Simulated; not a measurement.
# CH₃BIN with the probe H: a probe moved round a molecule

A grid of calculations on CH₃BIN (SMILES C=NBI) with the probe H, to see where the energy is lowest and how it rises around there.

Computed with an electronic-structure code. Level: UKS PBE-D4/def2-SVP.

**1. The system as given**

SMILES `C=NBI`, 7 atoms, charge 0, spin multiplicity 1.

Atoms are counted from 1 here; the program's logs count them from 0.

Bond lengths: C1–N2 1.257 Å, C1–H5 1.113 Å, C1–H6 1.113 Å, N2–B3 1.358 Å, B3–I4 2.166 Å, B3–H7 1.211 Å. Angles: N2–C1–H5 121.6°, N2–C1–H6 121.6°, H5–C1–H6 116.8°, C1–N2–B3 179.7°, N2–B3–I4 119.1°, N2–B3–H7 122.3°, I4–B3–H7 118.6°.

Geometry (Å):

```tsv
atom	x (Å)	y (Å)	z (Å)
C1	-0.3255	1.1962	0.5792
N2	-0.0071	0.1584	-0.0537
B3	0.3331	-0.9672	-0.7326
I4	0.4145	-2.8533	0.3285
H5	-1.3865	1.5194	0.6726
H6	0.4396	1.8339	1.0757
H7	0.5930	-0.9554	-1.9155
```

This geometry comes from a loose relaxation at PBE in a small basis, which is not shown.

**2. The minimum at this level**

File input.yaml:

```yaml
crystal:
  periodic: [false, false, false]
  atoms:
    - { symbol: C, position_ang: [-0.325517, 1.196193, 0.579187] }
    - { symbol: "N", position_ang: [-0.007078, 0.158353, -0.053729] }
    - { symbol: B, position_ang: [0.333114, -0.967244, -0.732565] }
    - { symbol: I, position_ang: [0.41453, -2.853331, 0.328465] }
    - { symbol: H, position_ang: [-1.386495, 1.519353, 0.672557] }
    - { symbol: H, position_ang: [0.439647, 1.833935, 1.07574] }
    - { symbol: H, position_ang: [0.592999, -0.95536, -1.915455] }
basis:
  gaussian: { orbitals: def2-SVP }
hamiltonian:
  xc: pbe
  dispersion: d4
output:
  forces: true
relax:
  f_tol: 0.003
  max_steps: 120
```

Launch:

```console
$ dft run input.yaml --threads 1 --pin off --max-ram 2560MiB --backend cpu --events-out ev --progress --plain --runs-dir out
```

What it wrote:

```text
Warning: RAYON_NUM_THREADS=1 ignored (pool sized by the plan → 1); use --threads N
The last accepted step is kept in <dir> (removed where the run ends without a failure and the disk answers)
Engine: dft, aarch64-unknown-linux-gnu
Functional definition: PBE
  parameter kappa = 0.804
  parameter beta = 0.06672455060314922
  exchange = pbe_x(kappa = kappa, mu = beta*pi^2/3)
  correlation = pbe_c(beta = beta)
974 factors; their error is unknown
mean field evaluation 1: about -11339.6011 eV, gradient 5.2e1 eV
mean field evaluation 2: about -11312.9485 eV, gradient 1.1e2 eV
mean field evaluation 4: about -11346.3465 eV, gradient 1.2e1 eV
mean field evaluation 8: about -11346.7538 eV, gradient 2.5e-1 eV
mean field evaluation 16: about -11346.7294 eV, gradient 4.0e-4 eV
mean field -11346.72938960 eV, -416.9846139785 hartree, gradient 1.7e-5 eV, S^2 0.000000; 0 other end points of the search recorded, 0 dependent functions left out
the calculation of the forces begins
reference -11346.72942097 eV, -416.9846151313 hartree; 23, 23 occupied and 60, 60 virtual orbitals, 974 factors
relax step   1: F+E_penalty+E_count = -11346.87085050 eV  Δ(F+E_penalty+E_count) = +0.000e0 eV  max|allowed force component| = 1.110e-2 eV/Å  Δτ_max = 0.0000 Å  (28 SCF iters, accepted)
these checks for a lower state are left out or cut short: starts, cluster_reference, orbital_swaps, neighbouring_geometries, increment
974 factors; their error is unknown
mean field -11346.72939904 eV, -416.9846143253 hartree, gradient 1.9e-5 eV, S^2 0.000000; 0 other end points of the search recorded, 0 dependent functions left out
the calculation of the forces begins
reference -11346.72943041 eV, -416.9846154783 hartree; 23, 23 occupied and 60, 60 virtual orbitals, 974 factors
relax step   2: F+E_penalty+E_count = -11346.87083551 eV  Δ(F+E_penalty+E_count) = +1.500e-5 eV  max|allowed force component| = 1.412e-2 eV/Å  Δτ_max = 0.0068 Å  (23 SCF iters, rejected (line search))
these checks for a lower state are left out or cut short: starts, cluster_reference, orbital_swaps, neighbouring_geometries, increment
974 factors; their error is unknown
mean field -11346.72942195 eV, -416.9846151671 hartree, gradient 1.9e-5 eV, S^2 0.000000; 0 other end points of the search recorded, 0 dependent functions left out
the calculation of the forces begins
reference -11346.72945332 eV, -416.9846163200 hartree; 23, 23 occupied and 60, 60 virtual orbitals, 974 factors
relax step   3: F+E_penalty+E_count = -11346.87087561 eV  Δ(F+E_penalty+E_count) = -2.511e-5 eV  max|allowed force component| = 1.006e-2 eV/Å  Δτ_max = 0.0033 Å  (23 SCF iters, accepted)
these checks for a lower state are left out or cut short: starts, cluster_reference, orbital_swaps, neighbouring_geometries, increment
974 factors; their error is unknown
mean field evaluation 32: about -11346.7540 eV, gradient 1.6e-1 eV
mean field -11346.72943770 eV, -416.9846157459 hartree, gradient 1.0e-5 eV, S^2 0.000000; 0 other end points of the search recorded, 0 dependent functions left out
the calculation of the forces begins
reference -11346.72946907 eV, -416.9846168989 hartree; 23, 23 occupied and 60, 60 virtual orbitals, 974 factors
relax step   4: F+E_penalty+E_count = -11346.87087826 eV  Δ(F+E_penalty+E_count) = -2.655e-6 eV  max|allowed force component| = 6.552e-3 eV/Å  Δτ_max = 0.0014 Å  (21 SCF iters, accepted)
these checks for a lower state are left out or cut short: starts, cluster_reference, orbital_swaps, neighbouring_geometries, increment
974 factors; their error is unknown
mean field -11346.72943880 eV, -416.9846157866 hartree, gradient 1.4e-5 eV, S^2 0.000000; 0 other end points of the search recorded, 0 dependent functions left out
the calculation of the forces begins
reference -11346.72947018 eV, -416.9846169395 hartree; 23, 23 occupied and 60, 60 virtual orbitals, 974 factors
relax step   5: F+E_penalty+E_count = -11346.87088452 eV  Δ(F+E_penalty+E_count) = -6.259e-6 eV  max|allowed force component| = 3.801e-3 eV/Å  Δτ_max = 0.0009 Å  (21 SCF iters, accepted)
these checks for a lower state are left out or cut short: starts, cluster_reference, orbital_swaps, neighbouring_geometries, increment
974 factors; their error is unknown
mean field -11346.72944354 eV, -416.9846159605 hartree, gradient 8.4e-5 eV, S^2 0.000000; 0 other end points of the search recorded, 0 dependent functions left out
the calculation of the forces begins
reference -11346.72947491 eV, -416.9846171133 hartree; 23, 23 occupied and 60, 60 virtual orbitals, 974 factors
relax step   6: F+E_penalty+E_count = -11346.87088393 eV  Δ(F+E_penalty+E_count) = +5.892e-7 eV  max|allowed force component| = 2.451e-2 eV/Å  Δτ_max = 0.0007 Å  (20 SCF iters, rejected (line search))
these checks for a lower state are left out or cut short: starts, cluster_reference, orbital_swaps, neighbouring_geometries, increment
974 factors; their error is unknown
mean field -11346.72944166 eV, -416.9846158914 hartree, gradient 3.8e-5 eV, S^2 0.000000; 0 other end points of the search recorded, 0 dependent functions left out
the calculation of the forces begins
reference -11346.72947303 eV, -416.9846170443 hartree; 23, 23 occupied and 60, 60 virtual orbitals, 974 factors
relax step   7: F+E_penalty+E_count = -11346.87088675 eV  Δ(F+E_penalty+E_count) = -2.225e-6 eV  max|allowed force component| = 4.997e-3 eV/Å  Δτ_max = 0.0003 Å  (18 SCF iters, accepted)
these checks for a lower state are left out or cut short: starts, cluster_reference, orbital_swaps, neighbouring_geometries, increment
974 factors; their error is unknown
mean field -11346.72945243 eV, -416.9846162874 hartree, gradient 7.4e-5 eV, S^2 0.000000; 0 other end points of the search recorded, 0 dependent functions left out
the calculation of the forces begins
reference -11346.72948380 eV, -416.9846174403 hartree; 23, 23 occupied and 60, 60 virtual orbitals, 974 factors
relax step   8: F+E_penalty+E_count = -11346.87088917 eV  Δ(F+E_penalty+E_count) = -2.419e-6 eV  max|allowed force component| = 7.067e-3 eV/Å  Δτ_max = 0.0008 Å  (19 SCF iters, accepted)
these checks for a lower state are left out or cut short: starts, cluster_reference, orbital_swaps, neighbouring_geometries, increment
974 factors; their error is unknown
mean field -11346.72945916 eV, -416.9846165347 hartree, gradient 9.0e-5 eV, S^2 0.000000; 0 other end points of the search recorded, 0 dependent functions left out
the calculation of the forces begins
reference -11346.72949054 eV, -416.9846176877 hartree; 23, 23 occupied and 60, 60 virtual orbitals, 974 factors
relax step   9: F+E_penalty+E_count = -11346.87088724 eV  Δ(F+E_penalty+E_count) = +1.927e-6 eV  max|allowed force component| = 7.982e-3 eV/Å  Δτ_max = 0.0010 Å  (19 SCF iters, rejected (line search))
these checks for a lower state are left out or cut short: starts, cluster_reference, orbital_swaps, neighbouring_geometries, increment
974 factors; their error is unknown
mean field -11346.72945949 eV, -416.9846165467 hartree, gradient 6.3e-5 eV, S^2 0.000000; 0 other end points of the search recorded, 0 dependent functions left out
the calculation of the forces begins
reference -11346.72949086 eV, -416.9846176996 hartree; 23, 23 occupied and 60, 60 virtual orbitals, 974 factors
relax step  10: F+E_penalty+E_count = -11346.87089007 eV  Δ(F+E_penalty+E_count) = -9.068e-7 eV  max|allowed force component| = 2.695e-3 eV/Å  Δτ_max = 0.0005 Å  (19 SCF iters, accepted)
974 factors; their error is unknown
mean field evaluation 64: about -11346.7541 eV, gradient 1.4e-1 eV
mean field -11346.72945949 eV, -416.9846165467 hartree, gradient 6.3e-5 eV, S^2 0.000000; 1 other end points of the search recorded, 0 dependent functions left out
the calculation of the forces begins
reference -11346.72949086 eV, -416.9846176996 hartree; 23, 23 occupied and 60, 60 virtual orbitals, 974 factors
Total energy: -11346.87092145 eV, -416.9898151778 hartree
Atom 0 at    -0.325559     1.195937     0.578617 Å, force     0.000152     0.002356     0.001426 eV/Å
Atom 1 at    -0.008285     0.157155    -0.053307 Å, force    -0.000316    -0.002695    -0.001601 eV/Å
Atom 2 at     0.332473    -0.968140    -0.732107 Å, force     0.000410     0.001075     0.000242 eV/Å
Atom 3 at     0.416264    -2.854762     0.329382 Å, force     0.000360    -0.000278    -0.000091 eV/Å
Atom 4 at    -1.385997     1.521418     0.670928 Å, force    -0.000058     0.000265    -0.000484 eV/Å
Atom 5 at     0.440017     1.832674     1.076079 Å, force    -0.000127    -0.000544     0.000109 eV/Å
Atom 6 at     0.592287    -0.952382    -1.915392 Å, force    -0.000421    -0.000179     0.000399 eV/Å
Dipole moment:    -0.139305     0.628561     0.146487 e Å
```

Run time: 23 s. Hardware: 1 thread of Arm Neoverse V2, shared host; peak memory 0.14 GiB.

Along the way:

```tsv
step	energy from step 1 (eV)	largest force component (eV/Å)
1	0.0000	0.0111
2	0.0000	0.0141
3	0.0000	0.0101
4	0.0000	0.0066
5	0.0000	0.0038
6	0.0000	0.0245
7	0.0000	0.0050
8	0.0000	0.0071
9	0.0000	0.0080
10	0.0000	0.0027
```

Close pairs (by a distance rule), those that changed most:

```tsv
bond	before (Å)	after (Å)	change (Å)
B3–I4	2.166	2.166	+0.001
B3–H7	1.211	1.212	+0.000
N2–B3	1.358	1.358	-0.000
C1–H6	1.113	1.113	+0.000
C1–H5	1.113	1.113	+0.000
C1–N2	1.257	1.257	-0.000
```

**3. Reference: H radical by itself, as typed**

File input.yaml:

```yaml
crystal:
  periodic: [false, false, false]
  atoms:
    - { symbol: H, position_ang: [0.0, 0.0, 0.0] }
magnetization:
  spin_polarized: true
  initial_magnetization: 1
basis:
  gaussian: { orbitals: def2-SVP }
hamiltonian:
  xc: pbe
```

Launch:

```console
$ dft run input.yaml --threads 1 --pin off --max-ram 2560MiB --backend cpu --events-out ev --progress --plain --runs-dir out
```

What it wrote:

```text
Warning: RAYON_NUM_THREADS=1 ignored (pool sized by the plan → 1); use --threads N
Engine: dft, aarch64-unknown-linux-gnu
Functional definition: PBE
  parameter kappa = 0.804
  parameter beta = 0.06672455060314922
  exchange = pbe_x(kappa = kappa, mu = beta*pi^2/3)
  correlation = pbe_c(beta = beta)
46 factors; their error is unknown
mean field evaluation 1: about -13.5666 eV, gradient 4.0e-1 eV
mean field evaluation 2: about -13.5686 eV, gradient 4.7e-2 eV
mean field evaluation 4: about -13.5684 eV, gradient 7.8e-5 eV
mean field -13.56837465 eV, -0.4986285714 hartree, gradient 7.3e-5 eV, S^2 0.750000; 0 other end points of the search recorded, 0 dependent functions left out
reference -13.56839860 eV, -0.4986294516 hartree; 1, 0 occupied and 4, 5 virtual orbitals, 46 factors
Total energy: -13.56839860 eV, -0.4986294516 hartree
```

Wall time 0.07 s (1 thread of Arm Neoverse V2, shared host); peak memory 0.056 GiB.

**4. The grid**

The probe is moved over the molecule's main plane (x and y are the axes of that plane, centred on the molecule).

- x of the probe's H atom: 11 values from −4.80 to 4.80 Å
- y of the probe's H atom: 11 values from −4.80 to 4.80 Å

Nothing else is relaxed (molecule and probe rigid). Energies count from molecule and probe far apart, each relaxed in its own basis (no counterpoise correction). Points are written as (first, second).

The probe H moves over a plane: the molecule's main plane. The molecule is turned into the frame of its main axes, as the inputs below show.

Below, 3 of the grid's runs; all are launched alike.

(Continued in part 2 of 2.)
